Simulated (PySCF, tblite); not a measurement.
# C₈H₇Cl: diradical character, part 3 of 4

tblite 0.8.0 and PySCF 2.14.0. Atoms count from 0. Earlier steps stand in the parts before.

### Step 11. Diradical character: CASSCF and SC-NEVPT2/def2-SVP (2,2), geometry of multiplicity 3

What the job is given:

```
{"job": {"kind": "cas", "basis": "def2-SVP", "active": "empty", "max_cycle": 18}, "charge": 0, "high_spin_multiplicity": 3}
C     -2.183695    -1.535495    -0.154437
C     -1.169195    -0.568892    -0.086312
C     -1.473447     0.827878    -0.126577
C     -0.462139     1.778239    -0.058576
C      0.873047     1.402080     0.050706
C      1.229641     0.022297     0.094825
C      2.561540    -0.419694     0.204258
Cl     3.897669     0.642908     0.298438
C      0.193997    -0.939960     0.024961
H     -3.231617    -1.241955    -0.240681
H     -1.948949    -2.601311    -0.123890
H     -2.517217     1.138719    -0.212258
H     -0.717260     2.840309    -0.091042
H      1.661719     2.153918     0.104054
H      2.819988    -1.478985     0.236347
H      0.450619    -2.002170     0.057462
```

Level: CASSCF and SC-NEVPT2/def2-SVP spin states, gas phase.

What it wrote:

```text
start orbitals: natural orbitals of the high-spin HF determinant (converged)
active space: 2 electrons in 2 orbitals, 35 closed; orbitals optimised for multiplicities 3 1
macro   0  E = -765.6122048739  dE =  0.000e+00  |g| = 7.147e-01
macro   1  E = -765.6825519550  dE = -7.035e-02  |g| = 5.514e-01
macro   2  E = -765.7511932180  dE = -6.864e-02  |g| = 1.041e+00
macro   3  E = -765.9615416172  dE = -2.103e-01  |g| = 3.617e-01
macro   4  E = -766.0100321948  dE = -4.849e-02  |g| = 5.003e-01
macro   5  E = -766.0443931965  dE = -3.436e-02  |g| = 3.026e-01
macro   6  E = -766.0596961846  dE = -1.530e-02  |g| = 9.158e-02
macro   7  E = -766.0635055676  dE = -3.809e-03  |g| = 6.090e-02
macro   8  E = -766.0644517022  dE = -9.461e-04  |g| = 3.141e-02
macro   9  E = -766.0646486590  dE = -1.970e-04  |g| = 1.103e-02
macro  10  E = -766.0646651708  dE = -1.651e-05  |g| = 4.961e-03
macro  11  E = -766.0646704514  dE = -5.281e-06  |g| = 2.030e-03
macro  12  E = -766.0646719345  dE = -1.483e-06  |g| = 1.166e-03
macro  13  E = -766.0646721839  dE = -2.494e-07  |g| = 5.326e-04
macro  14  E = -766.0646722228  dE = -3.888e-08  |g| = 1.536e-04
CASSCF converged, mean energy = -766.0646722228
2S+1 = 3  root 0  E(CAS) = -766.06808527  E(NEVPT2) = -767.22015143  occupations 1.000 1.000
2S+1 = 1  root 0  E(CAS) = -766.06125918  E(NEVPT2) = -767.21277014  occupations 1.003 0.997
2S+1 = 1  root 1  E(CAS) = -765.75635916  E(NEVPT2) = -767.30543028  occupations 1.479 0.521
2S+1 = 1  root 2  E(CAS) = -765.74858276  E(NEVPT2) = -767.27585923  occupations 1.479 0.521
D(spin-spin) = -0.0254 cm-1, E/D = 0.146
D(spin-orbit) = -0.0000 cm-1, D(total) = -0.0254 cm-1, E/D = 0.146
```

Run time: 30 s. Hardware: 1 thread of Arm Neoverse N1, shared host; peak memory 0.79 GiB.


### Step 12. Diradical character: CASSCF and SC-NEVPT2/def2-SVP (2,2), geometry of multiplicity 1

What the job is given:

```
{"job": {"kind": "cas", "basis": "def2-SVP", "active": "magnetic"}, "charge": 0, "high_spin_multiplicity": 3}
C     -2.185056    -1.550067    -0.147934
C     -1.163063    -0.562053    -0.082854
C     -1.474466     0.819910    -0.124986
C     -0.467426     1.774167    -0.060676
C      0.868672     1.401468     0.046680
C      1.220495     0.034212     0.091693
C      2.573358    -0.414217     0.201018
Cl     3.894927     0.659976     0.289233
C      0.194252    -0.927058     0.025936
H     -3.234716    -1.263297    -0.232831
H     -1.939659    -2.613162    -0.115564
H     -2.519457     1.127654    -0.209283
H     -0.726118     2.835317    -0.094507
H      1.654923     2.156430     0.097212
H      2.833482    -1.472774     0.234384
H      0.454554    -1.988619     0.059757
```

With the program's defaults for keys left out, this is: CASSCF and SC-NEVPT2/def2-SVP spin states, gas phase.

What it wrote:

```text
start orbitals: natural orbitals of the high-spin HF determinant (converged)
active space: 2 electrons in 2 orbitals, 35 closed; orbitals optimised for multiplicities 3 1
macro   0  E = -766.0387574106  dE =  0.000e+00  |g| = 1.801e-01
macro   1  E = -766.0561891467  dE = -1.743e-02  |g| = 9.674e-02
macro   2  E = -766.0663807043  dE = -1.019e-02  |g| = 9.046e-02
macro   3  E = -766.0678012449  dE = -1.421e-03  |g| = 3.719e-02
macro   4  E = -766.0681825265  dE = -3.813e-04  |g| = 7.623e-03
macro   5  E = -766.0681954485  dE = -1.292e-05  |g| = 3.566e-03
macro   6  E = -766.0681975649  dE = -2.116e-06  |g| = 1.490e-03
macro   7  E = -766.0681979045  dE = -3.396e-07  |g| = 6.245e-04
macro   8  E = -766.0681980171  dE = -1.126e-07  |g| = 3.579e-04
macro   9  E = -766.0681980419  dE = -2.475e-08  |g| = 1.683e-04
CASSCF converged, mean energy = -766.0681980419
2S+1 = 3  root 0  E(CAS) = -766.07095935  E(NEVPT2) = -767.22062838  occupations 1.000 1.000
2S+1 = 1  root 0  E(CAS) = -766.06543673  E(NEVPT2) = -767.21448874  occupations 1.004 0.996
2S+1 = 1  root 1  E(CAS) = -765.74695833  E(NEVPT2) = -767.29748560  occupations 1.527 0.473
2S+1 = 1  root 2  E(CAS) = -765.74045912  E(NEVPT2) = -767.27282984  occupations 1.527 0.473
D(spin-spin) = -0.0249 cm-1, E/D = 0.131
D(spin-orbit) = -0.0000 cm-1, D(total) = -0.0249 cm-1, E/D = 0.131
```

Wall time 29 s (1 thread of Arm Neoverse N1, shared host); peak memory 0.79 GiB.


### Step 13. Diradical character: CASSCF and SC-NEVPT2/def2-SVP (8,8), geometry of multiplicity 1

Settings changed since step 12:

```diff
@@ -1,2 +1,2 @@
-{"job": {"kind": "cas", "basis": "def2-SVP", "active": "magnetic"}, "charge": 0, "high_spin_multiplicity": 3}
+{"job": {"kind": "cas", "basis": "def2-SVP", "active": "natural", "max": 8}, "charge": 0, "high_spin_multiplicity": 3}
 C     -2.185056    -1.550067    -0.147934
```

Level: CASSCF and SC-NEVPT2/def2-SVP spin states, gas phase.

What it wrote:

```text
start orbitals: natural orbitals of the high-spin HF determinant (converged)
active space: 8 electrons in 8 orbitals, 32 closed; orbitals optimised for multiplicities 3 1
macro   0  E = -766.1502681871  dE =  0.000e+00  |g| = 4.969e-02
macro   1  E = -766.1510645359  dE = -7.963e-04  |g| = 1.477e-02
macro   2  E = -766.1511488576  dE = -8.432e-05  |g| = 3.959e-03
macro   3  E = -766.1511521489  dE = -3.291e-06  |g| = 1.238e-03
macro   4  E = -766.1511525585  dE = -4.095e-07  |g| = 2.725e-04
macro   5  E = -766.1511525762  dE = -1.770e-08  |g| = 1.187e-04
CASSCF converged, mean energy = -766.1511525762
2S+1 = 3  root 0  E(CAS) = -766.16124294  E(NEVPT2) = -767.23660630  occupations 1.953 1.896 1.888 1.001 1.001 0.114 0.104 0.043
2S+1 = 3  root 1  E(CAS) = -766.03612217  occupations 1.910 1.798 1.439 1.111 1.025 0.457 0.186 0.074
2S+1 = 1  root 0  E(CAS) = -766.14106221  E(NEVPT2) = -767.22078775  occupations 1.957 1.905 1.897 1.004 1.003 0.103 0.092 0.038
2S+1 = 1  root 1  E(CAS) = -766.09999251  occupations 1.924 1.898 1.888 1.037 0.973 0.109 0.108 0.063
2S+1 = 1  root 2  E(CAS) = -766.03656909  occupations 1.920 1.741 1.521 1.089 1.029 0.414 0.216 0.072
D(spin-spin) = 0.0107 cm-1, E/D = 0.184
D(spin-orbit) = 0.0000 cm-1, D(total) = 0.0107 cm-1, E/D = 0.184
```

It took 17 s on 1 thread of Arm Neoverse N1, shared host; peak memory 0.7 GiB.

Key values:

| quantity | value |
| --- | --- |
| J (CASSCF) | 2215 cm⁻¹ |
| J (NEVPT2) | 1736 cm⁻¹ |
| low less high spin (NEVPT2) | 9.9 kcal/mol |
| diradical index y0 | 1.00 |
| zero-field D | 0.011 cm⁻¹ |

### Step 14. Diradical character: CASSCF and SC-NEVPT2/def2-SVP (6,6), geometry of multiplicity 1

Settings changed since step 13:

```diff
@@ -1,2 +1,2 @@
-{"job": {"kind": "cas", "basis": "def2-SVP", "active": "natural", "max": 8}, "charge": 0, "high_spin_multiplicity": 3}
+{"job": {"kind": "cas", "basis": "def2-SVP", "active": "natural", "max": 6, "thr": 0.006, "orbitals": "average"}, "charge": 0, "high_spin_multiplicity": 3}
 C     -2.185056    -1.550067    -0.147934
```

Method: CASSCF and SC-NEVPT2/def2-SVP spin states, gas phase.

What it wrote:

```text
start orbitals: natural orbitals of the high-spin HF determinant (converged)
active space: 6 electrons in 6 orbitals, 33 closed; orbitals optimised for multiplicities 3 1
macro   0  E = -766.1094754088  dE =  0.000e+00  |g| = 9.375e-02
macro   1  E = -766.1127339564  dE = -3.259e-03  |g| = 3.550e-02
macro   2  E = -766.1134595381  dE = -7.256e-04  |g| = 1.307e-02
macro   3  E = -766.1135895864  dE = -1.300e-04  |g| = 9.037e-03
macro   4  E = -766.1147876163  dE = -1.198e-03  |g| = 8.950e-02
macro   5  E = -766.1154711166  dE = -6.835e-04  |g| = 8.746e-02
macro   6  E = -766.1156577670  dE = -1.867e-04  |g| = 8.506e-02
macro   7  E = -766.1169409118  dE = -1.283e-03  |g| = 1.398e-02
macro   8  E = -766.1169769517  dE = -3.604e-05  |g| = 4.834e-03
macro   9  E = -766.1169892861  dE = -1.233e-05  |g| = 2.311e-03
macro  10  E = -766.1169913925  dE = -2.106e-06  |g| = 1.187e-03
macro  11  E = -766.1169934105  dE = -2.018e-06  |g| = 1.836e-03
macro  12  E = -766.1169969318  dE = -3.521e-06  |g| = 3.289e-03
macro  13  E = -766.1170032532  dE = -6.321e-06  |g| = 4.421e-03
macro  14  E = -766.1170096939  dE = -6.441e-06  |g| = 3.708e-03
macro  15  E = -766.1170125680  dE = -2.874e-06  |g| = 1.480e-03
macro  16  E = -766.1170133213  dE = -7.533e-07  |g| = 4.756e-04
macro  17  E = -766.1170133784  dE = -5.707e-08  |g| = 2.482e-04
CASSCF converged, mean energy = -766.1170133784
2S+1 = 3  root 0  E(CAS) = -766.12553598  E(NEVPT2) = -767.23635974  occupations 1.926 1.919 1.001 1.000 0.081 0.072
2S+1 = 3  root 1  E(CAS) = -765.98543041  E(NEVPT2) = -767.10196274  occupations 1.739 1.496 1.138 1.058 0.367 0.202
2S+1 = 1  root 0  E(CAS) = -766.10849078  E(NEVPT2) = -767.22047229  occupations 1.936 1.930 1.010 0.994 0.066 0.063
2S+1 = 1  root 1  E(CAS) = -766.05655667  E(NEVPT2) = -767.18530687  occupations 1.916 1.900 1.043 0.967 0.097 0.078
2S+1 = 1  root 2  E(CAS) = -765.98402128  E(NEVPT2) = -767.10089306  occupations 1.721 1.564 1.113 1.042 0.341 0.219
D(spin-spin) = 0.0113 cm-1, E/D = 0.267
D(spin-orbit) = 0.0000 cm-1, D(total) = 0.0113 cm-1, E/D = 0.267
```

It took 24 s on 1 thread of Arm Neoverse N1, shared host; peak memory 0.7 GiB.

From this job:

| quantity | value |
| --- | --- |
| J (CASSCF) | 1870 cm⁻¹ |
| J (NEVPT2) | 1743 cm⁻¹ |
| low less high spin (NEVPT2) | 10.0 kcal/mol |
| diradical index y0 | 0.99 |
| zero-field D | 0.011 cm⁻¹ |

### Step 15. Diradical character: r2SCAN/def2-SVP, geometry of multiplicity 1

Settings changed since step 14:

```diff
@@ -1,2 +1,2 @@
-{"job": {"kind": "cas", "basis": "def2-SVP", "active": "natural", "max": 6, "thr": 0.006, "orbitals": "average"}, "charge": 0, "high_spin_multiplicity": 3}
+{"job": {"kind": "bs", "xc": "r2SCAN", "basis": "def2-SVP", "rks": true, "grid": 2}, "charge": 0, "high_spin_multiplicity": 3}
 C     -2.185056    -1.550067    -0.147934
```

With the program's defaults for keys left out, this is: r2SCAN/def2-SVP high-spin, broken-symmetry and restricted single points, gas phase.

What it wrote:

```text
high-spin state, multiplicity 3
final grid: 139016 points
cycle   1  E = -768.6047336664  dE = -4.565e-02  |g| = 8.213e-02  |ddm| = 1.052e+00
cycle   2  E = -768.6052149321  dE = -4.813e-04  |g| = 1.044e-01  |ddm| = 2.876e-01
cycle   3  E = -768.6117448939  dE = -6.530e-03  |g| = 2.542e-02  |ddm| = 1.798e-01
cycle   4  E = -768.6123502522  dE = -6.054e-04  |g| = 2.045e-02  |ddm| = 6.617e-02
cycle   5  E = -768.6128442045  dE = -4.940e-04  |g| = 9.638e-03  |ddm| = 6.333e-02
cycle   6  E = -768.6129142206  dE = -7.002e-05  |g| = 3.165e-03  |ddm| = 1.906e-02
cycle   7  E = -768.6129222309  dE = -8.010e-06  |g| = 1.677e-03  |ddm| = 6.805e-03
cycle   8  E = -768.6129248216  dE = -2.591e-06  |g| = 7.298e-04  |ddm| = 3.887e-03
cycle   9  E = -768.6129252376  dE = -4.160e-07  |g| = 4.151e-04  |ddm| = 1.809e-03
cycle  10  E = -768.6129253542  dE = -1.166e-07  |g| = 1.785e-04  |ddm| = 8.589e-04
cycle  11  E = -768.6129253753  dE = -2.115e-08  |g| = 6.439e-05  |ddm| = 3.413e-04
cycle  12  E = -768.6129253769  dE = -1.630e-09  |g| = 3.904e-05  |ddm| = 1.393e-04
converged SCF energy = -768.6129253769

broken-symmetry state, M_S = 0, start: spins of the second site flipped
final grid: 139016 points
cycle   1  E = -768.6013635671  dE = -6.436e-03  |g| = 2.385e-02  |ddm| = 2.103e-01
cycle   2  E = -768.6012838771  dE =  7.969e-05  |g| = 3.580e-02  |ddm| = 9.518e-02
cycle   3  E = -768.6019619525  dE = -6.781e-04  |g| = 1.799e-02  |ddm| = 7.471e-02
cycle   4  E = -768.6021373452  dE = -1.754e-04  |g| = 1.156e-02  |ddm| = 3.937e-02
cycle   5  E = -768.6022232157  dE = -8.587e-05  |g| = 2.728e-03  |ddm| = 1.838e-02
cycle   6  E = -768.6022275114  dE = -4.296e-06  |g| = 1.237e-03  |ddm| = 5.062e-03
cycle   7  E = -768.6022282932  dE = -7.818e-07  |g| = 8.344e-04  |ddm| = 2.388e-03
cycle   8  E = -768.6022286911  dE = -3.979e-07  |g| = 3.832e-04  |ddm| = 1.467e-03
cycle   9  E = -768.6022287917  dE = -1.006e-07  |g| = 1.260e-04  |ddm| = 6.309e-04
cycle  10  E = -768.6022288062  dE = -1.448e-08  |g| = 9.741e-05  |ddm| = 3.305e-04
cycle  11  E = -768.6022288149  dE = -8.675e-09  |g| = 4.008e-05  |ddm| = 1.772e-04
converged SCF energy = -768.6022288149

<S^2> high spin = 2.1009, broken symmetry = 1.0168
E(HS) - E(BS) = -2347.62 cm-1
J_noodleman = 2347.62 cm-1
J_unprojected = 1173.81 cm-1
J_yamaguchi = 2165.38 cm-1

restricted closed-shell singlet
final grid: 139016 points
cycle   1  E = -767.3257392250  dE =  1.111e+00  |g| = 1.821e+00  |ddm| = 2.942e+00
cycle   2  E = -736.8333511011  dE =  3.049e+01  |g| = 7.258e+00  |ddm| = 3.458e+01
cycle   3  E = -767.3466453213  dE = -3.051e+01  |g| = 1.904e+00  |ddm| = 3.410e+01
cycle   4  E = -768.2507845402  dE = -9.041e-01  |g| = 8.036e-01  |ddm| = 2.516e+00
cycle   5  E = -768.3839920400  dE = -1.332e-01  |g| = 6.162e-01  |ddm| = 2.533e+00
cycle   6  E = -768.3960365031  dE = -1.204e-02  |g| = 6.613e-01  |ddm| = 2.246e+00
cycle   7  E = -768.4553018936  dE = -5.927e-02  |g| = 4.543e-01  |ddm| = 1.264e+00
cycle   8  E = -768.3612458482  dE =  9.406e-02  |g| = 6.365e-01  |ddm| = 2.189e+00
cycle   9  E = -768.4111566839  dE = -4.991e-02  |g| = 5.367e-01  |ddm| = 2.027e-01
cycle  10  E = -768.3884049320  dE =  2.275e-02  |g| = 5.793e-01  |ddm| = 1.229e-01
cycle  11  E = -768.4055508649  dE = -1.715e-02  |g| = 5.463e-01  |ddm| = 7.259e-02
cycle  12  E = -768.4474629609  dE = -4.191e-02  |g| = 4.588e-01  |ddm| = 2.183e+00
cycle  13  E = -768.4382268326  dE =  9.236e-03  |g| = 4.873e-01  |ddm| = 3.669e-01
cycle  14  E = -768.4236322327  dE =  1.459e-02  |g| = 5.324e-01  |ddm| = 1.861e-01
cycle  15  E = -768.4346993467  dE = -1.107e-02  |g| = 5.137e-01  |ddm| = 1.949e-01
cycle  16  E = -768.4384889293  dE = -3.790e-03  |g| = 4.950e-01  |ddm| = 1.919e-01
cycle  17  E = -768.3969027165  dE =  4.159e-02  |g| = 5.645e-01  |ddm| = 2.178e+00
cycle  18  E = -768.4018071358  dE = -4.904e-03  |g| = 5.584e-01  |ddm| = 2.188e-01
cycle  19  E = -768.3752606278  dE =  2.655e-02  |g| = 6.085e-01  |ddm| = 1.615e-01
cycle  20  E = -768.3597751528  dE =  1.549e-02  |g| = 6.360e-01  |ddm| = 1.047e-01
cycle  21  E = -768.5127447774  dE = -1.530e-01  |g| = 3.763e-01  |ddm| = 1.539e+00
cycle  22  E = -768.5037292545  dE =  9.016e-03  |g| = 3.855e-01  |ddm| = 2.103e+00
cycle  23  E = -768.4429952178  dE =  6.073e-02  |g| = 4.680e-01  |ddm| = 1.066e+00
cycle  24  E = -768.4449206781  dE = -1.925e-03  |g| = 4.628e-01  |ddm| = 3.909e-02
cycle  25  E = -768.4458464444  dE = -9.258e-04  |g| = 4.619e-01  |ddm| = 3.304e-02
cycle  26  E = -768.4684251156  dE = -2.258e-02  |g| = 4.153e-01  |ddm| = 6.883e-01
cycle  27  E = -768.4442503804  dE =  2.417e-02  |g| = 4.650e-01  |ddm| = 2.066e+00
cycle  28  E = -768.4461541041  dE = -1.904e-03  |g| = 4.635e-01  |ddm| = 2.176e+00
cycle  29  E = -768.4581042978  dE = -1.195e-02  |g| = 4.364e-01  |ddm| = 1.172e-01
cycle  30  E = -768.5004559101  dE = -4.235e-02  |g| = 3.853e-01  |ddm| = 1.993e+00
cycle  31  E = -768.4114051810  dE =  8.905e-02  |g| = 5.583e-01  |ddm| = 1.469e+00
cycle  32  E = -768.3995409500  dE =  1.186e-02  |g| = 5.557e-01  |ddm| = 4.714e-01
cycle  33  E = -768.3943923551  dE =  5.149e-03  |g| = 5.695e-01  |ddm| = 4.904e-02
cycle  34  E = -768.4040883026  dE = -9.696e-03  |g| = 5.494e-01  |ddm| = 6.137e-02
cycle  35  E = -768.4067873222  dE = -2.699e-03  |g| = 5.495e-01  |ddm| = 2.211e+00
SCF not converged, last energy = -768.4067873222
restart with level shift 0.3
final grid: 139016 points
cycle   1  E = -768.2885010957  dE =  1.480e-01  |g| = 9.865e-01  |ddm| = 1.770e+00
cycle   2  E = -768.0419036750  dE =  2.466e-01  |g| = 1.321e+00  |ddm| = 2.340e+00
cycle   3  E = -768.4058110759  dE = -3.639e-01  |g| = 6.171e-01  |ddm| = 8.040e-01
cycle   4  E = -768.5185218405  dE = -1.127e-01  |g| = 2.515e-01  |ddm| = 5.412e-01
cycle   5  E = -768.5439684460  dE = -2.545e-02  |g| = 8.748e-02  |ddm| = 2.488e-01
cycle   6  E = -768.5490816084  dE = -5.113e-03  |g| = 4.200e-02  |ddm| = 1.281e-01
cycle   7  E = -768.5510677698  dE = -1.986e-03  |g| = 2.732e-02  |ddm| = 9.707e-02
cycle   8  E = -768.5522341096  dE = -1.166e-03  |g| = 2.054e-02  |ddm| = 7.535e-02
cycle   9  E = -768.5530104039  dE = -7.763e-04  |g| = 1.980e-02  |ddm| = 6.353e-02
cycle  10  E = -768.5536160580  dE = -6.057e-04  |g| = 2.022e-02  |ddm| = 5.326e-02
...
cycle  60  E = -768.5567138383  dE = -2.623e-06  |g| = 7.794e-03  |ddm| = 6.101e-03
cycle  61  E = -768.5567155052  dE = -1.667e-06  |g| = 8.526e-03  |ddm| = 4.436e-03
cycle  62  E = -768.5566927703  dE =  2.273e-05  |g| = 1.209e-02  |ddm| = 5.774e-03
cycle  63  E = -768.5566785850  dE =  1.419e-05  |g| = 1.368e-02  |ddm| = 2.924e-03
cycle  64  E = -768.5566467762  dE =  3.181e-05  |g| = 1.657e-02  |ddm| = 3.918e-03
cycle  65  E = -768.5566830780  dE = -3.630e-05  |g| = 1.301e-02  |ddm| = 5.240e-03
cycle  66  E = -768.5567014584  dE = -1.838e-05  |g| = 1.125e-02  |ddm| = 2.865e-03
cycle  67  E = -768.5566691745  dE =  3.228e-05  |g| = 1.509e-02  |ddm| = 5.095e-03
cycle  68  E = -768.5567226205  dE = -5.345e-05  |g| = 8.983e-03  |ddm| = 7.991e-03
cycle  69  E = -768.5567435657  dE = -2.095e-05  |g| = 6.342e-03  |ddm| = 4.678e-03
cycle  70  E = -768.5567601365  dE = -1.657e-05  |g| = 3.442e-03  |ddm| = 5.199e-03
SCF not converged, last energy = -768.5567601365
```

It took 7.7 min on 1 thread of Arm Neoverse N1, shared host; peak memory 0.7 GiB.

The closed-shell SCF did not converge, so its energy is left aside; the high-spin and broken-symmetry states did.

In short:

| quantity | value |
| --- | --- |
| J (Yamaguchi) | 2165 cm⁻¹ |
| low less high spin, projected | 13.0 kcal/mol |

### Step 16. Diradical character: CASSCF and SC-NEVPT2/def2-SVP, X2C (6,6), geometry of multiplicity 1

Settings changed since step 15:

```diff
@@ -1,2 +1,2 @@
-{"job": {"kind": "bs", "xc": "r2SCAN", "basis": "def2-SVP", "rks": true, "grid": 2}, "charge": 0, "high_spin_multiplicity": 3}
+{"job": {"kind": "cas", "basis": "def2-SVP", "active": "natural", "max": 6, "thr": 0.006, "orbitals": "average", "x2c": true}, "charge": 0, "high_spin_multiplicity": 3}
 C     -2.185056    -1.550067    -0.147934
```

With the program's defaults for keys left out, this is: CASSCF and SC-NEVPT2/def2-SVP spin states, scalar X2C, gas phase.

What it wrote:

```text
start orbitals: natural orbitals of the high-spin HF determinant (converged)
active space: 6 electrons in 6 orbitals, 33 closed; orbitals optimised for multiplicities 3 1
macro   0  E = -767.4682425106  dE =  0.000e+00  |g| = 9.381e-02
macro   1  E = -767.4715039576  dE = -3.261e-03  |g| = 3.553e-02
macro   2  E = -767.4722303857  dE = -7.264e-04  |g| = 1.308e-02
macro   3  E = -767.4723605254  dE = -1.301e-04  |g| = 9.042e-03
macro   4  E = -767.4735602148  dE = -1.200e-03  |g| = 8.939e-02
macro   5  E = -767.4742349915  dE = -6.748e-04  |g| = 8.805e-02
macro   6  E = -767.4745690127  dE = -3.340e-04  |g| = 8.102e-02
macro   7  E = -767.4757203246  dE = -1.151e-03  |g| = 1.395e-02
macro   8  E = -767.4757550429  dE = -3.472e-05  |g| = 4.701e-03
macro   9  E = -767.4757648105  dE = -9.768e-06  |g| = 2.444e-03
macro  10  E = -767.4757668417  dE = -2.031e-06  |g| = 1.276e-03
macro  11  E = -767.4757689188  dE = -2.077e-06  |g| = 2.010e-03
macro  12  E = -767.4757723281  dE = -3.409e-06  |g| = 3.464e-03
macro  13  E = -767.4757788963  dE = -6.568e-06  |g| = 4.639e-03
macro  14  E = -767.4757852028  dE = -6.306e-06  |g| = 3.774e-03
macro  15  E = -767.4757879507  dE = -2.748e-06  |g| = 1.434e-03
macro  16  E = -767.4757886293  dE = -6.786e-07  |g| = 4.874e-04
macro  17  E = -767.4757886889  dE = -5.956e-08  |g| = 2.459e-04
CASSCF converged, mean energy = -767.4757886889
2S+1 = 3  root 0  E(CAS) = -767.48431196  E(NEVPT2) = -768.59554350  occupations 1.926 1.919 1.001 1.000 0.081 0.072
2S+1 = 3  root 1  E(CAS) = -767.34425244  E(NEVPT2) = -768.46118426  occupations 1.740 1.495 1.139 1.057 0.367 0.201
2S+1 = 1  root 0  E(CAS) = -767.46726541  E(NEVPT2) = -768.57965476  occupations 1.936 1.930 1.011 0.994 0.066 0.063
2S+1 = 1  root 1  E(CAS) = -767.41533825  E(NEVPT2) = -768.54449399  occupations 1.916 1.900 1.042 0.968 0.097 0.078
2S+1 = 1  root 2  E(CAS) = -767.34283842  E(NEVPT2) = -768.46010892  occupations 1.721 1.564 1.113 1.042 0.341 0.219
D(spin-spin) = 0.0113 cm-1, E/D = 0.267
D(spin-orbit) = 0.0000 cm-1, D(total) = 0.0113 cm-1, E/D = 0.267
```

Wall time 36 s (1 thread of Arm Neoverse N1, shared host); peak memory 0.7 GiB.

Key values:

| quantity | value |
| --- | --- |
| J (CASSCF) | 1871 cm⁻¹ |
| J (NEVPT2) | 1744 cm⁻¹ |
| low less high spin (NEVPT2) | 10.0 kcal/mol |
| diradical index y0 | 0.99 |
| zero-field D | 0.011 cm⁻¹ |

(Continued in part 4 of 4.)
